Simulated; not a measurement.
# In3PtAu: one candidate structure

Aim: relax In3PtAu from this start, tetragonal perovskite type (P4mm, No. 99), and see where it ends.

Computed with an electronic-structure code (DFT PBE, scalar-relativistic, plane waves, PAW, unless a step's input says otherwise).

### 1 The structure to begin with

The structure is tetragonal, space group P4mm (No. 99). The conventional cell has a = 4.485 Å, b = 4.485 Å, c = 4.541 Å, α = 90.00°, β = 90.00°, γ = 90.00°. In (site symmetry 4mm) has 1 Pt at 2.09 Å in its first shell of neighbours. In (site symmetry 2mm) is surrounded by 2 Pt at 2.25 Å. Around Pt (site symmetry 4mm) lie 5 In at 2.09 to 2.25 Å. Around Au (site symmetry 4mm) lie 12 In at 3.14 to 3.24 Å.

Coordinates:

```
CELL_PARAMETERS angstrom
4.48508 0.00000 0.00000
0.00000 4.48508 0.00000
0.00000 0.00000 4.54129
ATOMIC_POSITIONS crystal
In 0.50000 0.50000 0.97500
In 0.00000 0.50000 0.48500
In 0.50000 0.00000 0.48500
Pt 0.50000 0.50000 0.51500
Au 0.00000 0.00000 0.00000
```

### 2 Quick check of gap, pressure and forces

File input.yaml:

```yaml
crystal:
  lattice:
    - [4.485080994, 0.0, 0.0]
    - [0.0, 4.485080994, 0.0]
    - [0.0, 0.0, 4.5412850164]
  atoms:
    - { symbol: In, position: [0.5, 0.5, 0.975] }
    - { symbol: In, position: [0.0, 0.5, 0.485] }
    - { symbol: In, position: [0.5, 0.0, 0.485] }
    - { symbol: Pt, position: [0.5, 0.5, 0.515] }
    - { symbol: Au, position: [0.0, 0.0, 0.0] }
basis:
  ecutwfc: 420
kpoints:
  mp_grid: { grid: [4, 4, 4] }
hamiltonian:
  xc: pbe
scf:
  occupations: { method: gaussian, width: 0.1 }
  lower_state_search: "off"
output:
  forces: true
  stress: true
  eigenvalues: true
```

Started as:

```sh
> dft run input.yaml --threads 1 --pin off --max-ram 2560MiB --backend cpu --events-out ev --progress --plain --runs-dir out
```

The log of the run, shortened:

```text
[...]
SCF converged after 7 iterations
Free energy (F): -42458.464453 eV
[...]
E sigma→0 (E₀):  -42458.463511 eV
Entropy (-TS):   -0.001884 eV (-0.377 meV/atom)
Fermi energy:    17.493979 eV
[...]
--- Forces (eV/Å), atoms counted from 1 ---
  atom   1  In    -0.00000000     0.00000000    12.09169600
  atom   2  In     0.00000000     0.00000000    -0.85767764
  atom   3  In     0.00000000     0.00000000    -0.85767764
  atom   4  Pt     0.00000000     0.00000000   -10.40637688
  atom   5  Au    -0.00000000     0.00000000     0.03001060
[...]
--- Stress (GPa, compression-positive) ---
       71.376511       0.000000      -0.000000
        0.000000      71.376511       0.000000
       -0.000000       0.000000      78.391518
  P = ⅓ Tr σ = 73.7148 GPa (737.148 kbar)
--- Band table (eV; the first three rows and the last of 18) ---
[...]
```

It took 5.1 s on 1 thread of Arm Neoverse V2, shared host; peak memory 0.34 GiB.

The probe gives pressure 73.7 GPa, largest force 12.09 eV/Å, gap on this mesh none (metal). With stress or forces this large, a rough relaxation on a coarse mesh goes ahead of the careful one.

### 3 Rough relaxation on the coarse mesh

Changes to input.yaml since step 2:

```diff
@@ -24 +24,6 @@
   eigenvalues: true
+relax:
+  adjacent_minimum: "off"
+  f_tol: 0.04
+  max_steps: 70
+  cell: { stress_tol: 0.4 }
```

Started as:

```sh
> dft run input.yaml --threads 1 --pin off --max-ram 2560MiB --backend cpu --events-out ev --progress --plain --runs-dir out
```

The log of the run:

```text
Warning: RAYON_NUM_THREADS=1 ignored (pool sized by the plan → 1); use --threads N
Engine: dft, aarch64-unknown-linux-gnu
Pseudopotentials: kind: paw
Pseudopotential: In, paw, valence charge 13, recommended cutoff 420 eV (normal), In.paw
Pseudopotential: Pt, paw, valence charge 18, recommended cutoff 420 eV (normal), Pt.paw
Pseudopotential: Au, paw, valence charge 19, recommended cutoff 420 eV (normal), Au.paw
Functional definition: PBE
  parameter kappa = 0.804
  parameter beta = 0.06672455060314922
  exchange = pbe_x(kappa = kappa, mu = beta*pi^2/3)
  correlation = pbe_c(beta = beta)
Crystal: 5 atoms, lattice volume = 91.352 Å³
Basis set: ecut = 420 eV, 1799 PW (Γ), exchange–correlation on 60×60×64 points (8 copies of the dense FFT grid, shifted against one another)
Bands: 46, of which v1, the nominal top of the filled ones, is band 38 counted from 1 (37 counted from 0)
Symmetry: 8 space group operations
Space group: P4mm (ITA 99), of the structure as read, at distance tolerance 4.5e-5 Å
k-points: 18 of 64 (time reversal used)
Non-local potential: In, projectors of the file, l = 0: 2, l = 1: 2, l = 2: 2, l = 3: 2
Non-local potential: Pt, projectors of the file, l = 0: 3, l = 1: 2, l = 2: 2, l = 3: 1
Non-local potential: Au, projectors of the file, l = 0: 3, l = 1: 2, l = 2: 2, l = 3: 1
PAW form: soft (Blöchl's): semilocal exchange-correlation on the pseudo side does not see the compensation charge
PAW one-centre angular grid: In, 590 points (default); XC on 64 Gauss nodes
PAW one-centre angular grid: Pt, 590 points (default); XC on 64 Gauss nodes
PAW one-centre angular grid: Au, 590 points (default); XC on 64 Gauss nodes
Initial density: superposition of atomic densities (neutral atoms: chi_scale 0, normalization atom), corrected by the library's trained network
Initial wavefunctions: pseudopotential atomic-orbital guess
Functional: x = pbe(κ = 0.804, μ = 0.2195149727645171), c = pbe(β = 0.06672455060314922)
SCF iter   1: F=—  HF=-42458.475212 eV  |F-HF|=—  |Δ(HF+E_count)|=         —  Δρ=6.24e-3  dr2=3.18e-2  ethr=1.77e-3  ⟨swp⟩=8.1  Hψ=3656  notcnv=0  defer=7
preconditioner: auto → Resta (q_TF=auto, 2.646 Å⁻¹)  ε∞=5.3  [insulator: Δε(μ)=0.290 eV  Ē_g=14.572 eV  σ=0.100 eV  W_gap=0.96  n_scr=26 (ndim 8)  ℏωp=30.1 eV  f_vac=0.000  D(μ)=0.19/eV (n_scr^D=0)  ε∞_Penn≈5.3]
SCF iter   2: F=—  HF=-42458.467275 eV  |F-HF|=—  |Δ(HF+E_count)|=   7.94e-3  Δρ=3.27e-3  dr2=5.34e-3  ethr=4.19e-5  ⟨swp⟩=1.6  Hψ=1059  notcnv=0  defer=9
SCF iter   3: F=—  HF=-42458.464572 eV  |F-HF|=—  |Δ(HF+E_count)|=   2.70e-3  Δρ=8.87e-4  dr2=6.84e-4  ethr=7.03e-6  ⟨swp⟩=2.7  Hψ=1396  notcnv=0  defer=9
SCF iter   4: F=—  HF=-42458.464414 eV  |F-HF|=—  |Δ(HF+E_count)|=   1.57e-4  Δρ=2.00e-4  dr2=2.72e-5  ethr=9.00e-7  ⟨swp⟩=2.0  Hψ=957  notcnv=0  defer=9
SCF iter   5: F=—  HF=-42458.464454 eV  |F-HF|=—  |Δ(HF+E_count)|=   3.93e-5  Δρ=6.84e-5  dr2=4.81e-6  ethr=3.58e-8  ⟨swp⟩=2.0  Hψ=1478  notcnv=0  defer=9
SCF iter   6: F=—  HF=-42458.464453 eV  |F-HF|=—  |Δ(HF+E_count)|=   2.54e-7  Δρ=1.69e-5  dr2=1.64e-7  ethr=6.33e-9  ⟨swp⟩=2.0  Hψ=996  notcnv=0  defer=9
SCF iter   7: F=-42458.464453 eV  HF=-42458.464453 eV  |F-HF|=1.99e-9  |Δ(HF+E_count)|=   6.56e-8  Δρ=3.21e-6  dr2=5.06e-9  ethr=1.32e-10  ⟨swp⟩=9.7  Hψ=3260  notcnv=0
SCF 1 converged in 7 iterations: F = -42458.464453 eV  dr2 = 5.06e-9
relax step   1: F+E_penalty+E_count = -42458.46445337 eV  Δ(F+E_penalty+E_count) = +0.000e0 eV  max|allowed force component| = 1.209e1 eV/Å  Δτ_max = 0.0000 Å  P = +73.715 GPa  Ω = 91.352 Å³  (7 SCF iters, dr2 threshold 1.00e-7 eV, accepted)
Crystal: 5 atoms, lattice volume = 105.327 Å³
Basis set: ecut = 420 eV, 2055 PW (Γ), exchange–correlation on 60×60×64 points (8 copies of the dense FFT grid, shifted against one another)
Initial density: handed on by an earlier stage of this run
Initial wavefunctions: those handed on with the density
iter 1 solved again at ethr=9.17e-4 eV; its pass at ethr=3.10e-3 eV (dr2=6.97e-1 eV) is discarded
SCF iter   1: F=—  HF=-42463.759602 eV  |F-HF|=—  |Δ(HF+E_count)|=         —  Δρ=2.05e-2  dr2=6.92e-1  ethr=9.17e-4  ⟨swp⟩=1.3  Hψ=4576  notcnv=0  defer=1
preconditioner: auto → Resta (q_TF=auto, 2.584 Å⁻¹)  ε∞=5.2  [insulator: Δε(μ)=0.175 eV  Ē_g=13.684 eV  σ=0.100 eV  W_gap=0.78  n_scr=26 (ndim 8)  ℏωp=28.0 eV  f_vac=0.000  D(μ)=1.35/eV (n_scr^D=6)  ε∞_Penn≈5.2]
SCF iter   2: F=—  HF=-42463.605081 eV  |F-HF|=—  |Δ(HF+E_count)|=   1.55e-1  Δρ=7.18e-3  dr2=4.00e-2  ethr=9.10e-4  ⟨swp⟩=2.3  Hψ=1168  notcnv=0
SCF iter   3: F=—  HF=-42463.597617 eV  |F-HF|=—  |Δ(HF+E_count)|=   7.46e-3  Δρ=3.05e-3  dr2=6.50e-3  ethr=5.26e-5  ⟨swp⟩=2.3  Hψ=1421  notcnv=0  defer=1
SCF iter   4: F=—  HF=-42463.596959 eV  |F-HF|=—  |Δ(HF+E_count)|=   6.58e-4  Δρ=5.86e-4  dr2=2.76e-4  ethr=8.55e-6  ⟨swp⟩=2.0  Hψ=1474  notcnv=0  defer=1
SCF iter   5: F=—  HF=-42463.597003 eV  |F-HF|=—  |Δ(HF+E_count)|=   4.39e-5  Δρ=1.51e-4  dr2=1.88e-5  ethr=3.63e-7  ⟨swp⟩=2.4  Hψ=1220  notcnv=0  defer=1
SCF iter   6: F=—  HF=-42463.597007 eV  |F-HF|=—  |Δ(HF+E_count)|=   4.19e-6  Δρ=6.05e-5  dr2=4.25e-6  ethr=2.47e-8  ⟨swp⟩=2.0  Hψ=1285  notcnv=0  defer=1
SCF iter   7: F=-42463.597007 eV  HF=-42463.597007 eV  |F-HF|=3.83e-8  |Δ(HF+E_count)|=   3.25e-7  Δρ=1.20e-5  dr2=1.19e-7  ethr=6.58e-10  ⟨swp⟩=8.1  Hψ=3860  notcnv=0
SCF 2 converged in 7 iterations: F = -42463.597007 eV  dr2 = 1.19e-7
relax step   2: F+E_penalty+E_count = -42463.59700689 eV  Δ(F+E_penalty+E_count) = -5.133e0 eV  max|allowed force component| = 2.766e0 eV/Å  Δτ_max = 0.1440 Å  P = +32.910 GPa  Ω = 105.327 Å³  energy of the carried Pulay correction = -1.178e-2 eV  (7 SCF iters, dr2 threshold 5.00e-7 eV, accepted)
Crystal: 5 atoms, lattice volume = 118.609 Å³
Basis set: ecut = 420 eV, 2325 PW (Γ), exchange–correlation on 60×60×64 points (8 copies of the dense FFT grid, shifted against one another)
iter 1 solved again at ethr=1.31e-3 eV; its pass at ethr=3.10e-3 eV (dr2=9.99e-1 eV) is discarded
SCF iter   1: F=—  HF=-42465.679437 eV  |F-HF|=—  |Δ(HF+E_count)|=         —  Δρ=2.68e-2  dr2=9.98e-1  ethr=1.31e-3  ⟨swp⟩=1.1  Hψ=4564  notcnv=0
preconditioner: auto → Resta (q_TF=auto, 2.533 Å⁻¹)  ε∞=5.1  [insulator: Δε(μ)=0.102 eV  Ē_g=13.016 eV  σ=0.100 eV  W_gap=0.51  n_scr=26 (ndim 8)  ℏωp=26.4 eV  f_vac=0.004  D(μ)=3.00/eV (n_scr^D=18)  ε∞_Penn≈5.1]
SCF iter   2: F=—  HF=-42465.469288 eV  |F-HF|=—  |Δ(HF+E_count)|=   2.10e-1  Δρ=1.29e-2  dr2=1.87e-1  ethr=1.31e-3  ⟨swp⟩=2.0  Hψ=1103  notcnv=0
preconditioner: auto → Kerker (q_TF=auto, 2.533 Å⁻¹)  [metal: Δε(μ)=0.081 eV  Ē_g=12.996 eV  σ=0.100 eV  W_gap=0.43  n_scr=26 (ndim 8)  ℏωp=26.4 eV  f_vac=0.003  D(μ)=3.30/eV (n_scr^D=26)]
SCF iter   3: F=—  HF=-42465.429605 eV  |F-HF|=—  |Δ(HF+E_count)|=   3.97e-2  Δρ=2.63e-3  dr2=1.34e-2  ethr=2.46e-4  ⟨swp⟩=2.0  Hψ=1311  notcnv=0  defer=26
SCF iter   4: F=—  HF=-42465.426817 eV  |F-HF|=—  |Δ(HF+E_count)|=   2.79e-3  Δρ=6.67e-4  dr2=1.60e-3  ethr=1.77e-5  ⟨swp⟩=2.3  Hψ=1096  notcnv=0  defer=26
SCF iter   5: F=—  HF=-42465.426449 eV  |F-HF|=—  |Δ(HF+E_count)|=   3.68e-4  Δρ=2.24e-4  dr2=1.09e-4  ethr=2.10e-6  ⟨swp⟩=2.1  Hψ=1096  notcnv=0  defer=26
SCF iter   6: F=—  HF=-42465.426796 eV  |F-HF|=—  |Δ(HF+E_count)|=   3.47e-4  Δρ=7.47e-5  dr2=1.16e-5  ethr=1.44e-7  ⟨swp⟩=2.3  Hψ=1168  notcnv=0  defer=26
SCF iter   7: F=-42465.426797 eV  HF=-42465.426797 eV  |F-HF|=1.21e-7  |Δ(HF+E_count)|=   7.95e-7  Δρ=1.87e-5  dr2=4.89e-7  ethr=6.58e-10  ⟨swp⟩=8.2  Hψ=3953  notcnv=0
SCF 3 converged in 7 iterations: F = -42465.426797 eV  dr2 = 4.89e-7
relax step   3: F+E_penalty+E_count = -42465.42679698 eV  Δ(F+E_penalty+E_count) = -1.830e0 eV  max|allowed force component| = 1.756e0 eV/Å  Δτ_max = 0.1840 Å  P = +13.131 GPa  Ω = 118.609 Å³  energy of the carried Pulay correction = -2.153e-2 eV  (7 SCF iters, dr2 threshold 5.00e-7 eV, accepted)
[... from here on, the SCF cycles and remarks between the steps are left out ...]
relax step   4: F+E_penalty+E_count = -42466.13425515 eV  Δ(F+E_penalty+E_count) = -7.075e-1 eV  max|allowed force component| = 7.585e-1 eV/Å  Δτ_max = 0.0977 Å  P = +0.219 GPa  Ω = 134.786 Å³  energy of the carried Pulay correction = -3.189e-2 eV  (7 SCF iters, dr2 threshold 5.00e-7 eV, accepted)
relax step   5: F+E_penalty+E_count = -42466.13900927 eV  Δ(F+E_penalty+E_count) = -4.754e-3 eV  max|allowed force component| = 7.143e-1 eV/Å  Δτ_max = 0.0073 Å  P = +0.202 GPa  Ω = 134.829 Å³  energy of the carried Pulay correction = -3.191e-2 eV  (5 SCF iters, dr2 threshold 5.00e-7 eV, accepted)
relax step   6: F+E_penalty+E_count = -42466.21422354 eV  Δ(F+E_penalty+E_count) = -7.521e-2 eV  max|allowed force component| = 2.022e-1 eV/Å  Δτ_max = 0.1961 Å  P = +0.020 GPa  Ω = 135.537 Å³  energy of the carried Pulay correction = -3.233e-2 eV  (7 SCF iters, dr2 threshold 5.00e-7 eV, accepted)
relax step   7: F+E_penalty+E_count = -42466.27572469 eV  Δ(F+E_penalty+E_count) = -6.150e-2 eV  max|allowed force component| = 2.256e-1 eV/Å  Δτ_max = 0.1965 Å  P = +0.261 GPa  Ω = 135.920 Å³  energy of the carried Pulay correction = -3.256e-2 eV  (7 SCF iters, dr2 threshold 5.00e-7 eV, accepted)
relax step   8: F+E_penalty+E_count = -42466.29377283 eV  Δ(F+E_penalty+E_count) = -1.805e-2 eV  max|allowed force component| = 2.481e-1 eV/Å  Δτ_max = 0.1963 Å  P = +0.729 GPa  Ω = 136.636 Å³  energy of the carried Pulay correction = -3.298e-2 eV  (7 SCF iters, dr2 threshold 5.00e-7 eV, accepted)
relax step   9: F+E_penalty+E_count = -42466.31556197 eV  Δ(F+E_penalty+E_count) = -2.179e-2 eV  max|allowed force component| = 1.200e-1 eV/Å  Δτ_max = 0.0500 Å  P = -0.300 GPa  Ω = 138.134 Å³  energy of the carried Pulay correction = -3.386e-2 eV  (7 SCF iters, dr2 threshold 5.00e-7 eV, accepted)
relax step  10: F+E_penalty+E_count = -42466.31729798 eV  Δ(F+E_penalty+E_count) = -1.736e-3 eV  max|allowed force component| = 3.632e-2 eV/Å  Δτ_max = 0.0056 Å  P = +0.073 GPa  Ω = 137.533 Å³  energy of the carried Pulay correction = -3.351e-2 eV  (5 SCF iters, dr2 threshold 5.00e-7 eV, accepted)
relax step  11: F+E_penalty+E_count = -42466.46675442 eV  Δ(F+E_penalty+E_count) = -1.495e-1 eV  max|allowed force component| = 3.781e-2 eV/Å  Δτ_max = 0.0000 Å  P = +2.191 GPa  Ω = 137.533 Å³  stress off target by 2.30e0 GPa  SCF on the basis re-selected at this cell (its energy is not comparable with the rows above)  (8 SCF iters)
relax step  12: F+E_penalty+E_count = -42466.50062776 eV  Δ(F+E_penalty+E_count) = -3.387e-2 eV  max|allowed force component| = 1.676e-2 eV/Å  Δτ_max = 0.0499 Å  P = +0.623 GPa  Ω = 141.529 Å³  energy of the carried Pulay correction = -1.340e-3 eV  (6 SCF iters, dr2 threshold 5.00e-7 eV, accepted)
relax step  13: F+E_penalty+E_count = -42466.50469900 eV  Δ(F+E_penalty+E_count) = -4.071e-3 eV  max|allowed force component| = 1.290e-2 eV/Å  Δτ_max = 0.0547 Å  P = -0.125 GPa  Ω = 144.133 Å³  energy of the carried Pulay correction = -2.229e-3 eV  (6 SCF iters, dr2 threshold 5.00e-7 eV, accepted)
iter 1 solved again at ethr=7.56e-8 eV; its pass at ethr=3.10e-3 eV (dr2=5.75e-5 eV) is discarded
SCF iter   1: F=—  HF=-42466.506178 eV  |F-HF|=—  |Δ(HF+E_count)|=         —  Δρ=1.54e-4  dr2=2.83e-6  ethr=7.56e-8  ⟨swp⟩=3.1  Hψ=5274  notcnv=0
preconditioner: auto → LDOS  [insulator: Δε(μ)=0.137 eV  Ē_g=12.283 eV  σ=0.100 eV  W_gap=0.66  n_scr=32 (ndim 8)  ℏωp=24.0 eV  f_vac=0.101  D(μ)=1.54/eV (n_scr^D=6)  ε∞_Penn≈4.8  β→1.0]
SCF iter   2: F=—  HF=-42466.506647 eV  |F-HF|=—  |Δ(HF+E_count)|=   4.69e-4  Δρ=3.15e-5  dr2=1.04e-6  ethr=3.73e-9  ⟨swp⟩=2.0  Hψ=1514  notcnv=0
SCF iter   3: F=—  HF=-42466.506646 eV  |F-HF|=—  |Δ(HF+E_count)|=   9.26e-7  Δρ=1.07e-5  dr2=1.54e-7  ethr=1.37e-9  ⟨swp⟩=2.0  Hψ=1384  notcnv=0
SCF iter   4: F=—  HF=-42466.506646 eV  |F-HF|=—  |Δ(HF+E_count)|=   4.31e-7  Δρ=2.29e-6  dr2=6.10e-9  ethr=2.03e-10  ⟨swp⟩=2.0  Hψ=1368  notcnv=0
SCF iter   5: F=-42466.506647 eV  HF=-42466.506647 eV  |F-HF|=1.59e-9  |Δ(HF+E_count)|=   2.57e-8  Δρ=6.01e-7  dr2=6.51e-10  ethr=4.21e-12  ⟨swp⟩=4.8  Hψ=2931  notcnv=0
SCF 14 converged in 5 iterations: F = -42466.506647 eV  dr2 = 6.51e-10
relax step  14: F+E_penalty+E_count = -42466.50664651 eV  Δ(F+E_penalty+E_count) = -1.948e-3 eV  max|allowed force component| = 1.292e-2 eV/Å  Δτ_max = 0.0000 Å  P = -0.139 GPa  Ω = 144.133 Å³  stress off target by 1.53e-1 GPa  SCF on the basis re-selected at this cell (its energy is not comparable with the rows above)  (5 SCF iters)
basis re-selected at this cell: Δ(F+E_penalty+E_count) = -1.948e-3 eV, ΔP = -0.013 GPa vs the last step (what re-selecting the basis moved, of the pressure what is left beyond the Pulay correction that the steps carried, after the strain that the cell walked since its last selection, with what the two solves' SCF thresholds leave and, on support functions, any second-order correction that the steps lacked; it is no measure of the basis error at this ecutwfc). This SCF's stress stands 1.53e-1 GPa from its target on what of the cell is left free (relax.cell.stress_tol is 4.00e-1 GPa) and its largest allowed force component is 1.29e-2 eV/Å (relax.f_tol is 4.00e-2 eV/Å): within both
SCF converged after 5 iterations
Free energy (F): -42466.506647 eV
Harris-Foulkes:  -42466.506647 eV  (|F-HF|=1.59e-9)
Internal energy: -42466.498965 eV  (E = F + TS)
E sigma→0 (E₀):  -42466.502806 eV
Entropy (-TS):   -0.007682 eV (-1.536 meV/atom)
Fermi energy:    9.548693 eV
--- Per-component energies (eV) ---
  E_band       = -891.752176
  E_kinetic    = 1968.821764
  E_local      = -9681.418906  (includes V_loc(G=0)·N_el)
  E_nonlocal   = 1371.380810
  E_hartree    = 3940.216978
  E_xc         = -1135.795422
  E_vxc        = -875.382334  (∫ρ·V_xc dr)
  E_paw        = -31621.740775  (= ΣΔE_a)
  E_vpaw       = -1555.589636  (= ΣTr[D̂ρ^β])
  E_aug_tail   = 0.001707  (compensation charges beyond the density's cutoff)
  E_ewald      = -7307.965122
  E_smearing   = -0.007682  (= −TS)
  E_closure    = -0.000000  (closes the sum)
  Σ components = -42466.506647   (vs F -42466.506647, Δ=0.00e0)
--- Forces (eV/Å), atoms counted from 1 ---
  atom   1  In     0.00000000     0.00000000    -0.01291725
  atom   2  In     0.00000000     0.00000000     0.00972104
  atom   3  In    -0.00000000    -0.00000000     0.00972104
  atom   4  Pt     0.00000000    -0.00000000    -0.01112371
  atom   5  Au    -0.00000000    -0.00000000     0.00460677
  max |Σ_I F_I| component: 7.89e-6 eV/Å
--- Stress (GPa, compression-positive) ---
       -0.152865      -0.000000       0.000000
       -0.000000      -0.152865       0.000000
        0.000000       0.000000      -0.110527
  P = ⅓ Tr σ = -0.1388 GPa (-1.388 kbar)
--- Band table (eV; the first three rows and the last of 18) ---
  k-point 0: bands = ["-95.4030", "-89.3073", "-46.8667", "-46.8667", "-46.7850", "-43.5830", "-43.5232", "-43.5232", "-5.3494", "-5.2593", "-5.2401", "-5.2251", "-5.2251", "-5.1744", "-5.1176", "-5.0887", "-5.0795", "-5.0385", "-5.0385", "-4.9939", "-4.9240", "-4.9240", "-4.8392", "0.9516", "3.8233", "4.0422", "5.8300", "5.8300", "5.8995", "5.9032", "6.0480", "6.2624", "6.2624", "6.4797", "7.3922", "7.9826", "7.9826", "9.1819", "9.6077", "10.0318", "12.7107", "12.7107", "13.2243", "13.6008", "13.6008", "13.6943"]
  k-point 1: bands = ["-95.4030", "-89.3072", "-46.8667", "-46.8667", "-46.7850", "-43.5839", "-43.5232", "-43.5232", "-5.2804", "-5.2534", "-5.2361", "-5.1898", "-5.1898", "-5.1724", "-5.1171", "-5.0871", "-5.0833", "-5.0416", "-5.0416", "-4.9981", "-4.9513", "-4.9513", "-4.8392", "1.2143", "3.8662", "3.9570", "5.6857", "5.7942", "5.7942", "5.9129", "6.0059", "6.0489", "6.0489", "6.4678", "6.4821", "8.3223", "8.4662", "8.4662", "10.0949", "11.6790", "12.3573", "12.3795", "12.3826", "12.3826", "13.3085", "13.3085"]
  k-point 2: bands = ["-95.4030", "-89.3072", "-46.8667", "-46.8667", "-46.7850", "-43.5848", "-43.5232", "-43.5232", "-5.2472", "-5.2319", "-5.2140", "-5.1665", "-5.1391", "-5.1391", "-5.1166", "-5.0874", "-5.0856", "-5.0528", "-5.0528", "-5.0025", "-4.9858", "-4.9858", "-4.8392", "1.5909", "3.7255", "3.9116", "5.0914", "5.7545", "5.7545", "5.8898", "5.8898", "5.9230", "5.9608", "6.2699", "6.4554", "8.1853", "9.0258", "9.0258", "10.1832", "10.9958", "11.6025", "11.6025", "11.7938", "13.6072", "13.6072", "14.3103"]
  k-point 17: bands = ["-95.4030", "-89.3071", "-46.8668", "-46.8668", "-46.7850", "-43.5848", "-43.5246", "-43.5246", "-5.2563", "-5.2428", "-5.1922", "-5.1626", "-5.1626", "-5.0783", "-5.0783", "-5.0701", "-5.0269", "-5.0147", "-5.0028", "-5.0028", "-4.9426", "-4.9169", "-4.9169", "3.9262", "4.1723", "4.1723", "4.7155", "4.9843", "5.2402", "5.3054", "5.4568", "5.4568", "5.8973", "6.2108", "6.4930", "6.6541", "6.6541", "7.1441", "9.3124", "9.3124", "10.1752", "15.8983", "15.8983", "16.2997", "17.9555", "18.0052"]
--- Relaxed structure (12 steps of the walk, 12 accepted, 2 SCFs on fresh bases) ---
  F+E_penalty+E_count = -42466.50664651 eV   max|allowed force component| = 1.292e-2 eV/Å   (the final SCF, on the basis selected at the relaxed cell)
  cell:  # Å, volume = 144.1326 Å³
    - [5.254562830177297, 0.0, -7.288216399776006e-33]
    - [0.0, 5.2545628301772975, 0.0]
    - [-7.379547432222698e-33, 0.0, 5.220222645750872]
  atoms:
    - { symbol: In, position: [0.5, 0.49999999999999994, 0.9656155826665386] }
    - { symbol: In, position: [-1.1947608417489538e-33, 0.49999999999999994, 0.43174850773116036] }
    - { symbol: In, position: [0.5, 0.0, 0.43174850773116036] }
    - { symbol: Pt, position: [0.5, 0.49999999999999994, 0.4699132721947088] }
    - { symbol: Au, position: [-2.0951758749533653e-33, 0.0, 0.160974129676432] }
```

It took 1.7 min on 1 thread of Arm Neoverse V2, shared host; peak memory 0.41 GiB.

Relaxation path:

```
step  energy from step 1 (eV/cell)  largest force component (eV/Å)  pressure (GPa)  volume (Å³)
   1                        0.0000                         12.0917           73.71        91.35
   2                       -5.1326                          2.7662           32.91       105.33
   3                       -6.9623                          1.7557           13.13       118.61
   4                       -7.6698                          0.7585            0.22       134.79
   5                       -7.6746                          0.7143            0.20       134.83
   6                       -7.7498                          0.2022            0.02       135.54
   7                       -7.8113                          0.2256            0.26       135.92
   8                       -7.8293                          0.2481            0.73       136.64
   9                       -7.8511                          0.1200           -0.30       138.13
  10                       -7.8528                          0.0363            0.07       137.53
  11                       -8.0023                          0.0378            2.19       137.53
  12                       -8.0362                          0.0168            0.62       141.53
  13                       -8.0402                          0.0129           -0.13       144.13
  14                       -8.0422                          0.0129           -0.14       144.13
```

Step 1 is the start. Steps 11, 14 each repeat the geometry before them on a plane-wave basis chosen anew, so the energy can jump there without any move.

|  | before | after | change |
| --- | --- | --- | --- |
| a (Å) | 4.485 | 5.255 | +17.2 % |
| b (Å) | 4.485 | 5.255 | +17.2 % |
| c (Å) | 4.541 | 5.220 | +15.0 % |
| volume (Å³/atom) | 18.27 | 28.83 | +57.8 % |
| shortest distance (Å) | 2.089 | 2.588 | +23.9 % |
| space group (0.01 Å) | P4mm | P4mm | same |

The run keeps the 8 symmetry operations of the start, so it could not have lowered the symmetry.

[end of part 1 of 2]
